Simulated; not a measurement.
# ReB2: a trial structure relaxed, part 2 of 4

Aim: relax ReB2 from this start, Fe2P type (P-62m, No. 189), and see where it ends.

DFT PBE, scalar-relativistic, plane waves, PAW. Earlier steps stand in the parts before.

## 3. A loose first relaxation

input.yaml reads:

```yaml
crystal:
  lattice:
    - [5.3146025292, 0.0, 0.0]
    - [-2.6573012647, 4.6025808014, 0.0]
    - [0.0, 0.0, 3.1080977778]
  atoms:
    - { symbol: Re, position: [0.3333333333, 0.6666666667, 0.0] }
    - { symbol: Re, position: [0.6666666667, 0.3333333333, 0.0] }
    - { symbol: Re, position: [0.0, 0.0, 0.5] }
    - { symbol: B, position: [0.256005, 0.0, 0.0] }
    - { symbol: B, position: [0.743995, 0.743995, 0.0] }
    - { symbol: B, position: [0.0, 0.256005, 0.0] }
    - { symbol: B, position: [0.589005, 0.0, 0.5] }
    - { symbol: B, position: [0.410995, 0.410995, 0.5] }
    - { symbol: B, position: [0.0, 0.589005, 0.5] }
basis:
  ecutwfc: 420
kpoints:
  mp_grid: { grid: [6, 6, 6] }
hamiltonian:
  xc: pbe
scf:
  occupations: { method: gaussian, width: 0.1 }
  lower_state_search: "off"
output:
  forces: true
  stress: true
  eigenvalues: true
relax:
  adjacent_minimum: "off"
  f_tol: 0.04
  max_steps: 70
  cell: { stress_tol: 0.4 }
```

Launch:

```
dft run input.yaml --threads 1 --pin off --max-ram 2560MiB --backend cpu --events-out ev --progress --plain --runs-dir out
```

Standard output:

```text
Warning: RAYON_NUM_THREADS=1 ignored (pool sized by the plan → 1); use --threads N
Engine: dft, x86_64-unknown-linux-gnu
Pseudopotentials: kind: paw
Pseudopotential: Re, paw, valence charge 15, recommended cutoff 420 eV (normal), Re.paw
Pseudopotential: B, paw, valence charge 3, recommended cutoff 420 eV (normal), B.paw
Functional definition: PBE
  parameter kappa = 0.804
  parameter beta = 0.06672455060314922
  exchange = pbe_x(kappa = kappa, mu = beta*pi^2/3)
  correlation = pbe_c(beta = beta)
Crystal: 9 atoms, lattice volume = 76.027 Å³
Basis set: ecut = 420 eV, 1493 PW (Γ), exchange–correlation on 72×72×48 points (8 copies of the dense FFT grid, shifted against one another)
Bands: 41, of which v1, the nominal top of the filled ones, is band 32 counted from 1 (31 counted from 0)
Symmetry: 12 space group operations
Space group: P-62m (ITA 189), of the structure as read, at distance tolerance 4.2e-5 Å
k-points: 28 of 216 (time reversal used)
Non-local potential: Re, projectors of the file, l = 0: 3, l = 1: 2, l = 2: 2, l = 3: 1
Non-local potential: B, projectors of the file, l = 0: 2, l = 1: 2, l = 2: 1
PAW form: soft (Blöchl's): semilocal exchange-correlation on the pseudo side does not see the compensation charge
PAW one-centre angular grid: Re, 590 points (default); XC on 64 Gauss nodes
PAW one-centre angular grid: B, 110 points (default); XC on 64 Gauss nodes
Initial density: superposition of atomic densities (neutral atoms: chi_scale 0, normalization atom), corrected by the library's trained network
Initial wavefunctions: pseudopotential atomic-orbital guess
Functional: x = pbe(κ = 0.804, μ = 0.2195149727645171), c = pbe(β = 0.06672455060314922)
SCF iter   1: F=—  HF=-33531.028419 eV  |F-HF|=—  |Δ(HF+E_count)|=         —  Δρ=1.43e-2  dr2=2.72e-1  ethr=1.77e-3  ⟨swp⟩=5.8  Hψ=4407  notcnv=0
preconditioner: auto → Kerker (q_TF=auto, 2.644 Å⁻¹)  [metal: Δε(μ)=0.017 eV  Ē_g=8.713 eV  σ=0.100 eV  W_gap=0.09  n_scr=26 (ndim 8)  ℏωp=26.6 eV  f_vac=0.000  D(μ)=4.52/eV (n_scr^D=44)]
SCF iter   2: F=—  HF=-33531.008682 eV  |F-HF|=—  |Δ(HF+E_count)|=   1.97e-2  Δρ=8.31e-3  dr2=1.03e-1  ethr=4.32e-4  ⟨swp⟩=1.0  Hψ=1372  notcnv=0  defer=3
SCF iter   3: F=—  HF=-33530.995059 eV  |F-HF|=—  |Δ(HF+E_count)|=   1.36e-2  Δρ=1.04e-3  dr2=8.66e-4  ethr=1.63e-4  ⟨swp⟩=2.0  Hψ=1243  notcnv=0  defer=3
SCF iter   4: F=—  HF=-33530.994793 eV  |F-HF|=—  |Δ(HF+E_count)|=   2.65e-4  Δρ=2.17e-4  dr2=9.96e-5  ethr=1.37e-6  ⟨swp⟩=2.0  Hψ=1688  notcnv=0  defer=3
SCF iter   5: F=—  HF=-33530.994786 eV  |F-HF|=—  |Δ(HF+E_count)|=   7.75e-6  Δρ=6.70e-5  dr2=2.47e-6  ethr=1.58e-7  ⟨swp⟩=2.0  Hψ=1300  notcnv=0  defer=10
SCF iter   6: F=-33530.994786 eV  HF=-33530.994786 eV  |F-HF|=3.70e-8  |Δ(HF+E_count)|=   1.52e-7  Δρ=9.58e-6  dr2=6.95e-8  ethr=1.59e-10  ⟨swp⟩=8.6  Hψ=5338  notcnv=0
SCF 1 converged in 6 iterations: F = -33530.994786 eV  dr2 = 6.95e-8
relax step   1: F+E_penalty+E_count = -33530.99478554 eV  Δ(F+E_penalty+E_count) = +0.000e0 eV  max|allowed force component| = 3.918e-1 eV/Å  Δτ_max = 0.0000 Å  P = +59.513 GPa  Ω = 76.027 Å³  (6 SCF iters, dr2 threshold 1.00e-7 eV, accepted)
Crystal: 9 atoms, lattice volume = 83.417 Å³
Basis set: ecut = 420 eV, 1631 PW (Γ), exchange–correlation on 72×72×48 points (8 copies of the dense FFT grid, shifted against one another)
Initial density: handed on by an earlier stage of this run
Initial wavefunctions: those handed on with the density
iter 1 solved again at ethr=3.19e-4 eV; its pass at ethr=3.10e-3 eV (dr2=2.01e-1 eV) is discarded
SCF iter   1: F=—  HF=-33533.571378 eV  |F-HF|=—  |Δ(HF+E_count)|=         —  Δρ=1.48e-2  dr2=2.09e-1  ethr=3.19e-4  ⟨swp⟩=1.3  Hψ=5720  notcnv=0
preconditioner: auto → Kerker (q_TF=auto, 2.604 Å⁻¹)  [metal: Δε(μ)=0.074 eV  Ē_g=8.047 eV  σ=0.100 eV  W_gap=0.38  n_scr=32 (ndim 8)  ℏωp=25.4 eV  f_vac=0.000  D(μ)=5.18/eV (n_scr^D=56)]
SCF iter   2: F=—  HF=-33533.534237 eV  |F-HF|=—  |Δ(HF+E_count)|=   3.71e-2  Δρ=8.09e-3  dr2=5.96e-2  ethr=3.19e-4  ⟨swp⟩=1.0  Hψ=1148  notcnv=0
SCF iter   3: F=—  HF=-33533.518804 eV  |F-HF|=—  |Δ(HF+E_count)|=   1.54e-2  Δρ=1.16e-3  dr2=1.12e-3  ethr=9.46e-5  ⟨swp⟩=2.0  Hψ=1601  notcnv=0
SCF iter   4: F=—  HF=-33533.518600 eV  |F-HF|=—  |Δ(HF+E_count)|=   2.04e-4  Δρ=2.21e-4  dr2=3.84e-5  ethr=1.78e-6  ⟨swp⟩=2.0  Hψ=1617  notcnv=0
SCF iter   5: F=—  HF=-33533.518589 eV  |F-HF|=—  |Δ(HF+E_count)|=   1.13e-5  Δρ=4.07e-5  dr2=1.68e-6  ethr=6.10e-8  ⟨swp⟩=2.2  Hψ=1559  notcnv=0
SCF iter   6: F=-33533.518589 eV  HF=-33533.518589 eV  |F-HF|=5.85e-8  |Δ(HF+E_count)|=   3.87e-8  Δρ=9.04e-6  dr2=9.91e-8  ethr=1.43e-9  ⟨swp⟩=6.1  Hψ=4630  notcnv=0
SCF 2 converged in 6 iterations: F = -33533.518589 eV  dr2 = 9.91e-8
relax step   2: F+E_penalty+E_count = -33533.51858853 eV  Δ(F+E_penalty+E_count) = -2.524e0 eV  max|allowed force component| = 3.965e-1 eV/Å  Δτ_max = 0.0292 Å  P = +18.747 GPa  Ω = 83.417 Å³  energy of the carried Pulay correction = -1.254e-2 eV  (6 SCF iters, dr2 threshold 9.00e-7 eV, accepted)
Crystal: 9 atoms, lattice volume = 86.102 Å³
Basis set: ecut = 420 eV, 1677 PW (Γ), exchange–correlation on 72×72×48 points (8 copies of the dense FFT grid, shifted against one another)
iter 1 solved again at ethr=2.31e-4 eV; its pass at ethr=3.10e-3 eV (dr2=1.45e-1 eV) is discarded
SCF iter   1: F=—  HF=-33534.450932 eV  |F-HF|=—  |Δ(HF+E_count)|=         —  Δρ=1.29e-2  dr2=1.50e-1  ethr=2.31e-4  ⟨swp⟩=1.4  Hψ=6324  notcnv=0
preconditioner: auto → Kerker (q_TF=auto, 2.590 Å⁻¹)  [metal: Δε(μ)=0.116 eV  Ē_g=7.818 eV  σ=0.100 eV  W_gap=0.50  n_scr=32 (ndim 8)  ℏωp=25.0 eV  f_vac=0.000  D(μ)=2.60/eV (n_scr^D=14)]
SCF iter   2: F=—  HF=-33534.425701 eV  |F-HF|=—  |Δ(HF+E_count)|=   2.52e-2  Δρ=7.12e-3  dr2=4.31e-2  ethr=2.31e-4  ⟨swp⟩=1.1  Hψ=1151  notcnv=0
SCF iter   3: F=—  HF=-33534.414771 eV  |F-HF|=—  |Δ(HF+E_count)|=   1.09e-2  Δρ=7.93e-4  dr2=5.53e-4  ethr=6.84e-5  ⟨swp⟩=2.0  Hψ=1609  notcnv=0
SCF iter   4: F=—  HF=-33534.414682 eV  |F-HF|=—  |Δ(HF+E_count)|=   8.86e-5  Δρ=1.48e-4  dr2=1.61e-5  ethr=8.78e-7  ⟨swp⟩=2.0  Hψ=1650  notcnv=0
iter 5 did not close the SCF: its close was put off for the readings that it lacked (scf_convergence_deferred on its scf_iter line)
SCF iter   5: F=-33534.414681 eV  HF=-33534.414681 eV  |F-HF|=2.86e-7  |Δ(HF+E_count)|=   1.36e-6  Δρ=2.38e-5  dr2=6.30e-7  ethr=2.56e-8  ⟨swp⟩=2.5  Hψ=1782  notcnv=0
SCF iter   6: F=-33534.414681 eV  HF=-33534.414681 eV  |F-HF|=2.02e-8  |Δ(HF+E_count)|=   7.25e-8  Δρ=5.11e-6  dr2=3.55e-8  ethr=1.00e-9  ⟨swp⟩=3.7  Hψ=4372  notcnv=0
SCF 3 converged in 6 iterations: F = -33534.414681 eV  dr2 = 3.55e-8
relax step   3: F+E_penalty+E_count = -33534.41468102 eV  Δ(F+E_penalty+E_count) = -8.961e-1 eV  max|allowed force component| = 9.419e-2 eV/Å  Δτ_max = 0.0585 Å  P = +6.176 GPa  Ω = 86.102 Å³  energy of the carried Pulay correction = -1.681e-2 eV  (6 SCF iters, dr2 threshold 9.00e-7 eV, accepted)
[... from here on, the SCF cycles and remarks between the steps are left out ...]
relax step   4: F+E_penalty+E_count = -33534.45231980 eV  Δ(F+E_penalty+E_count) = -3.764e-2 eV  max|allowed force component| = 1.209e-1 eV/Å  Δτ_max = 0.0040 Å  P = +1.150 GPa  Ω = 87.489 Å³  energy of the carried Pulay correction = -1.897e-2 eV  (6 SCF iters, dr2 threshold 9.00e-7 eV, accepted)
relax step   5: F+E_penalty+E_count = -33534.46194932 eV  Δ(F+E_penalty+E_count) = -9.630e-3 eV  max|allowed force component| = 8.498e-2 eV/Å  Δτ_max = 0.0214 Å  P = +0.380 GPa  Ω = 87.731 Å³  energy of the carried Pulay correction = -1.934e-2 eV  (6 SCF iters, dr2 threshold 9.00e-7 eV, accepted)
relax step   6: F+E_penalty+E_count = -33534.47031258 eV  Δ(F+E_penalty+E_count) = -8.363e-3 eV  max|allowed force component| = 6.962e-2 eV/Å  Δτ_max = 0.0379 Å  P = -0.083 GPa  Ω = 87.941 Å³  energy of the carried Pulay correction = -1.966e-2 eV  (6 SCF iters, dr2 threshold 7.39e-7 eV, accepted)
relax step   7: F+E_penalty+E_count = -33534.48025336 eV  Δ(F+E_penalty+E_count) = -9.941e-3 eV  max|allowed force component| = 1.180e-1 eV/Å  Δτ_max = 0.0502 Å  P = -0.147 GPa  Ω = 88.116 Å³  energy of the carried Pulay correction = -1.993e-2 eV  (6 SCF iters, dr2 threshold 3.03e-7 eV, accepted)
relax step   8: F+E_penalty+E_count = -33534.51190970 eV  Δ(F+E_penalty+E_count) = -3.166e-2 eV  max|allowed force component| = 2.244e-1 eV/Å  Δτ_max = 0.0683 Å  P = +0.098 GPa  Ω = 88.338 Å³  energy of the carried Pulay correction = -2.027e-2 eV  (6 SCF iters, dr2 threshold 8.71e-7 eV, accepted)
relax step   9: F+E_penalty+E_count = -33534.95420077 eV  Δ(F+E_penalty+E_count) = -4.423e-1 eV  max|allowed force component| = 1.091e0 eV/Å  Δτ_max = 0.1999 Å  P = +1.137 GPa  Ω = 89.015 Å³  energy of the carried Pulay correction = -2.129e-2 eV  (6 SCF iters, dr2 threshold 9.00e-7 eV, accepted)
relax step  10: F+E_penalty+E_count = -33536.00719708 eV  Δ(F+E_penalty+E_count) = -1.053e0 eV  max|allowed force component| = 1.862e0 eV/Å  Δτ_max = 0.1950 Å  P = +1.307 GPa  Ω = 89.573 Å³  energy of the carried Pulay correction = -2.213e-2 eV  (6 SCF iters, dr2 threshold 9.00e-7 eV, accepted)
relax step  11: F+E_penalty+E_count = -33537.29401997 eV  Δ(F+E_penalty+E_count) = -1.287e0 eV  max|allowed force component| = 1.871e0 eV/Å  Δτ_max = 0.2000 Å  P = +1.080 GPa  Ω = 90.077 Å³  energy of the carried Pulay correction = -2.289e-2 eV  (6 SCF iters, dr2 threshold 9.00e-7 eV, accepted)
relax step  12: F+E_penalty+E_count = -33538.38337502 eV  Δ(F+E_penalty+E_count) = -1.089e0 eV  max|allowed force component| = 9.632e-1 eV/Å  Δτ_max = 0.1950 Å  P = +0.200 GPa  Ω = 90.656 Å³  energy of the carried Pulay correction = -2.375e-2 eV  (7 SCF iters, dr2 threshold 9.00e-7 eV, accepted)
relax step  13: F+E_penalty+E_count = -33538.72178102 eV  Δ(F+E_penalty+E_count) = -3.384e-1 eV  max|allowed force component| = 5.915e-1 eV/Å  Δτ_max = 0.1951 Å  P = -0.694 GPa  Ω = 91.265 Å³  energy of the carried Pulay correction = -2.465e-2 eV  (6 SCF iters, dr2 threshold 9.00e-7 eV, accepted)
relax step  14: F+E_penalty+E_count = -33537.81115435 eV  Δ(F+E_penalty+E_count) = +9.106e-1 eV  max|allowed force component| = 1.485e0 eV/Å  Δτ_max = 0.1655 Å  P = -4.635 GPa  Ω = 91.062 Å³  energy of the carried Pulay correction = -2.435e-2 eV  (6 SCF iters, dr2 threshold 9.00e-7 eV, rejected (line search))
relax step  15: F+E_penalty+E_count = -33538.75180104 eV  Δ(F+E_penalty+E_count) = -3.002e-2 eV  max|allowed force component| = 2.989e-1 eV/Å  Δτ_max = 0.0945 Å  P = -0.258 GPa  Ω = 90.769 Å³  energy of the carried Pulay correction = -2.392e-2 eV  (8 SCF iters, accepted)
relax step  16: F+E_penalty+E_count = -33538.78689117 eV  Δ(F+E_penalty+E_count) = -3.509e-2 eV  max|allowed force component| = 3.127e-2 eV/Å  Δτ_max = 0.0384 Å  P = +0.040 GPa  Ω = 90.679 Å³  energy of the carried Pulay correction = -2.378e-2 eV  (6 SCF iters, dr2 threshold 9.00e-7 eV, accepted)
relax step  17: F+E_penalty+E_count = -33538.85352837 eV  Δ(F+E_penalty+E_count) = -6.664e-2 eV  max|allowed force component| = 4.061e-2 eV/Å  Δτ_max = 0.0000 Å  P = +0.776 GPa  Ω = 90.679 Å³  stress off target by 1.09e0 GPa  SCF on the basis re-selected at this cell (its energy is not comparable with the rows above)  (6 SCF iters)
relax step  18: F+E_penalty+E_count = -33538.85435986 eV  Δ(F+E_penalty+E_count) = -8.315e-4 eV  max|allowed force component| = 3.059e-2 eV/Å  Δτ_max = 0.0032 Å  P = +0.071 GPa  Ω = 90.993 Å³  energy of the carried Pulay correction = -4.488e-4 eV  (6 SCF iters, dr2 threshold 9.00e-7 eV, accepted)
iter 1 solved again at ethr=1.42e-8 eV; its pass at ethr=3.10e-3 eV (dr2=8.93e-6 eV) is discarded
SCF iter   1: F=—  HF=-33538.854795 eV  |F-HF|=—  |Δ(HF+E_count)|=         —  Δρ=2.25e-5  dr2=4.25e-8  ethr=1.42e-8  ⟨swp⟩=3.3  Hψ=7735  notcnv=0
preconditioner: auto → Kerker (q_TF=auto, 2.566 Å⁻¹)  [metal: Δε(μ)=0.034 eV  Ē_g=8.068 eV  σ=0.100 eV  W_gap=0.19  n_scr=32 (ndim 8)  ℏωp=24.3 eV  f_vac=0.000  D(μ)=3.46/eV (n_scr^D=32)]
SCF iter   2: F=—  HF=-33538.854899 eV  |F-HF|=—  |Δ(HF+E_count)|=   1.03e-4  Δρ=1.16e-5  dr2=1.04e-8  ethr=6.74e-11  ⟨swp⟩=2.0  Hψ=2032  notcnv=0
iter 3 did not close the SCF: its close was put off for the readings that it lacked (scf_convergence_deferred on its scf_iter line)
SCF iter   3: F=-33538.854899 eV  HF=-33538.854899 eV  |F-HF|=3.49e-10  |Δ(HF+E_count)|=   2.01e-7  Δρ=7.24e-7  dr2=8.74e-11  ethr=1.65e-11  ⟨swp⟩=2.0  Hψ=2011  notcnv=0
iter 4 did not close the SCF: its close was put off for the readings that it lacked (scf_convergence_deferred on its scf_iter line)
SCF iter   4: F=-33538.854899 eV  HF=-33538.854899 eV  |F-HF|=7.28e-12  |Δ(HF+E_count)|=  3.57e-10  Δρ=1.17e-7  dr2=9.03e-12  ethr=1.00e-12  ⟨swp⟩=1.0  Hψ=1148  notcnv=0
iter 5 did not close the SCF: its close was put off for the readings that it lacked (scf_convergence_deferred on its scf_iter line)
SCF iter   5: F=-33538.854899 eV  HF=-33538.854899 eV  |F-HF|=0.00e0  |Δ(HF+E_count)|=    0.00e0  Δρ=2.29e-8  dr2=7.31e-13  ethr=1.00e-12  ⟨swp⟩=1.0  Hψ=1148  notcnv=0
iter 6 did not close the SCF: its close was put off for the readings that it lacked (scf_convergence_deferred on its scf_iter line)
SCF iter   6: F=-33538.854899 eV  HF=-33538.854899 eV  |F-HF|=1.46e-11  |Δ(HF+E_count)|=    0.00e0  Δρ=6.08e-9  dr2=4.83e-14  ethr=1.00e-12  ⟨swp⟩=1.0  Hψ=1148  notcnv=0
SCF iter   7: F=-33538.854899 eV  HF=-33538.854899 eV  |F-HF|=7.28e-12  |Δ(HF+E_count)|=  7.28e-12  Δρ=1.35e-9  dr2=1.02e-15  ethr=1.00e-12  ⟨swp⟩=1.9  Hψ=2880  notcnv=0
SCF 19 converged in 7 iterations: F = -33538.854899 eV  dr2 = 1.02e-15
relax step  19: F+E_penalty+E_count = -33538.85489873 eV  Δ(F+E_penalty+E_count) = -5.389e-4 eV  max|allowed force component| = 3.057e-2 eV/Å  Δτ_max = 0.0000 Å  P = +0.069 GPa  Ω = 90.993 Å³  stress off target by 2.18e-1 GPa  SCF on the basis re-selected at this cell (its energy is not comparable with the rows above)  (7 SCF iters)
basis re-selected at this cell: Δ(F+E_penalty+E_count) = -5.389e-4 eV, ΔP = -0.002 GPa vs the last step (what re-selecting the basis moved, of the pressure what is left beyond the Pulay correction that the steps carried, after the strain that the cell walked since its last selection, with what the two solves' SCF thresholds leave and, on support functions, any second-order correction that the steps lacked; it is no measure of the basis error at this ecutwfc). This SCF's stress stands 2.18e-1 GPa from its target on what of the cell is left free (relax.cell.stress_tol is 4.00e-1 GPa) and its largest allowed force component is 3.06e-2 eV/Å (relax.f_tol is 4.00e-2 eV/Å): within both
SCF converged after 7 iterations
Free energy (F): -33538.854899 eV
Harris-Foulkes:  -33538.854899 eV  (|F-HF|=7.28e-12)
Internal energy: -33538.837579 eV  (E = F + TS)
E sigma→0 (E₀):  -33538.846239 eV
Entropy (-TS):   -0.017319 eV (-1.924 meV/atom)
Fermi energy:    16.602675 eV
--- Per-component energies (eV) ---
  E_band       = -411.681643
  E_kinetic    = 1920.355012
  E_local      = -3476.921655  (includes V_loc(G=0)·N_el)
  E_nonlocal   = 217.524539
  E_hartree    = 1257.689575
  E_xc         = -1404.853843
  E_vxc        = -1141.438439  (∫ρ·V_xc dr)
  E_paw        = -26449.395805  (= ΣΔE_a)
  E_vpaw       = -446.580014  (= ΣTr[D̂ρ^β])
  E_aug_tail   = -0.000235  (compensation charges beyond the density's cutoff)
  E_ewald      = -5603.235167
  E_smearing   = -0.017319  (= −TS)
  E_closure    = 0.000000  (closes the sum)
  Σ components = -33538.854899   (vs F -33538.854899, Δ=0.00e0)
--- Forces (eV/Å), atoms counted from 1 ---
  atom   1  Re     0.00000000    -0.00000000    -0.00000000
  atom   2  Re     0.00000000    -0.00000000     0.00000000
  atom   3  Re     0.00000000     0.00000000    -0.00000000
  atom   4  B     -0.03056772    -0.00000000     0.00000000
  atom   5  B      0.01528386     0.02647242     0.00000000
  atom   6  B      0.01528386    -0.02647242     0.00000000
  atom   7  B      0.01707860     0.00000000     0.00000000
  atom   8  B     -0.00853930    -0.01479050    -0.00000000
  atom   9  B     -0.00853930     0.01479050     0.00000000
  max |Σ_I F_I| component: 1.27e-16 eV/Å
--- Stress (GPa, compression-positive) ---
       -0.005213       0.000000       0.000000
        0.000000      -0.005213      -0.000000
       -0.000000      -0.000000       0.218078
  P = ⅓ Tr σ = 0.0692 GPa (0.692 kbar)
--- Band table (eV; the first three rows and the last of 28) ---
  k-point 0: bands = ["-64.0750", "-63.6500", "-63.6472", "-26.1280", "-26.1280", "-25.7663", "-25.6875", "-25.6875", "-25.6302", "-25.6302", "-25.3636", "-25.3533", "2.7338", "5.3360", "5.3360", "8.1969", "9.3102", "10.7169", "10.7169", "11.1132", "11.1132", "11.4341", "11.4341", "11.7911", "13.1988", "13.3062", "13.7448", "14.7596", "14.7596", "15.2547", "15.2547", "16.6560", "16.6560", "17.5142", "17.5142", "18.7149", "19.1982", "19.1982", "20.3331", "20.3331", "21.7543"]
  k-point 1: bands = ["-64.0715", "-63.6467", "-63.6439", "-26.1190", "-26.1190", "-25.8494", "-25.6792", "-25.6792", "-25.6226", "-25.6226", "-25.4402", "-25.4292", "3.1709", "5.5313", "5.5313", "8.9855", "9.9831", "9.9831", "10.0729", "10.7570", "11.0332", "11.0332", "11.6116", "11.6116", "12.5652", "13.8595", "13.8595", "14.0634", "14.6624", "14.6624", "15.3168", "15.9782", "15.9782", "17.9785", "17.9785", "18.8805", "19.8915", "19.8915", "21.5172", "21.5172", "21.8905"]
  k-point 2: bands = ["-64.0645", "-63.6401", "-63.6373", "-26.1010", "-26.1010", "-26.0123", "-25.6626", "-25.6626", "-25.6072", "-25.6072", "-25.5905", "-25.5784", "4.3702", "6.1197", "6.1197", "8.3750", "8.4826", "8.4826", "10.8481", "10.8481", "10.9983", "11.6870", "11.6870", "12.0231", "12.7767", "12.7767", "13.7886", "14.6629", "14.7482", "14.7482", "15.1173", "15.1173", "17.2774", "17.6214", "17.6214", "19.0173", "20.5227", "20.5227", "21.1224", "21.1224", "21.5292"]
  k-point 27: bands = ["-64.0611", "-63.6354", "-63.6354", "-26.0929", "-26.0923", "-26.0923", "-25.6584", "-25.6578", "-25.6578", "-25.6269", "-25.6269", "-25.5945", "6.3507", "6.5411", "6.5411", "7.1419", "7.1419", "7.3329", "10.5191", "10.5191", "11.5839", "11.5839", "11.6138", "12.0751", "12.2346", "14.1437", "14.1437", "14.2164", "14.2164", "14.3181", "17.1010", "17.4811", "17.4811", "17.8533", "17.8533", "18.2880", "19.6926", "19.6926", "20.4292", "21.3831", "22.6477"]
--- Relaxed structure (17 steps of the walk, 16 accepted, 2 SCFs on fresh bases) ---
  F+E_penalty+E_count = -33538.85489873 eV   max|allowed force component| = 3.057e-2 eV/Å   (the final SCF, on the basis selected at the relaxed cell)
  cell:  # Å, volume = 90.9931 Å³
    - [5.934431102427848, 6.446860942077735e-11, 7.525478041684404e-18]
    - [-2.9672155512697556, 5.139368091678774, -3.762739020913002e-18]
    - [4.4010669564633455e-18, 7.11057564038986e-34, 2.9834559627253676]
  atoms:
    - { symbol: Re, position: [0.3333333333333333, 0.6666666666666667, 2.4974946982341093e-35] }
    - { symbol: Re, position: [0.6666666666666667, 0.3333333333333333, 3.851859888774472e-34] }
    - { symbol: Re, position: [-1.6437192462319344e-18, -5.234754707393718e-21, 0.49999999999999994] }
    - { symbol: B, position: [0.2710213446022194, 2.996991499799707e-19, 4.751156352926673e-19] }
    - { symbol: B, position: [0.7289786553977806, 0.7289786553977805, -2.375578176418623e-19] }
    - { symbol: B, position: [4.296701042988865e-37, 0.27102134460221927, -2.375578176508013e-19] }
    - { symbol: B, position: [0.3965239201199578, -7.669154028997194e-19, 0.49999999999999994] }
    - { symbol: B, position: [0.6034760798800423, 0.6034760798800421, 0.49999999999999994] }
    - { symbol: B, position: [-3.7080782306455733e-19, 0.39652392011995763, 0.49999999999999994] }
```

Wall time 85 s (1 thread of Intel Xeon 6975P-C (Granite Rapids), shared host); peak memory 0.41 GiB.

Relaxation path:

```csv
step,energy from step 1 (eV/cell),largest force component (eV/Å),pressure (GPa),volume (Å³)
1,0.0000,0.3918,59.51,76.03
2,-2.5238,0.3965,18.75,83.42
3,-3.4199,0.0942,6.18,86.10
4,-3.4575,0.1209,1.15,87.49
5,-3.4672,0.0850,0.38,87.73
6,-3.4755,0.0696,-0.08,87.94
7,-3.4855,0.1180,-0.15,88.12
8,-3.5171,0.2244,0.10,88.34
9,-3.9594,1.0907,1.14,89.01
10,-5.0124,1.8623,1.31,89.57
11,-6.2992,1.8712,1.08,90.08
12,-7.3886,0.9632,0.20,90.66
13,-7.7270,0.5915,-0.69,91.27
14,-6.8164,1.4847,-4.63,91.06
15,-7.7570,0.2989,-0.26,90.77
16,-7.7921,0.0313,0.04,90.68
17,-7.8587,0.0406,0.78,90.68
18,-7.8596,0.0306,0.07,90.99
19,-7.8601,0.0306,0.07,90.99
```

Step 1 is the start. Steps 17, 19 each repeat the geometry before them on a plane-wave basis chosen anew, so the energy can jump there without any move. Step 14 was tried and not accepted.

|  | before | after | change |
| --- | --- | --- | --- |
| a (Å) | 5.315 | 5.934 | +11.7 % |
| b (Å) | 5.315 | 5.934 | +11.7 % |
| c (Å) | 3.108 | 2.983 | -4.0 % |
| volume (Å³/atom) | 8.45 | 10.11 | +19.7 % |
| shortest distance (Å) | 2.009 | 1.667 | -17.0 % |
| space group (0.01 Å) | P-62m | P-62m | same |

Forces and stress were held to the start's 12 operations: a distortion of lower symmetry was not tested.

(Continued in part 3 of 4.)
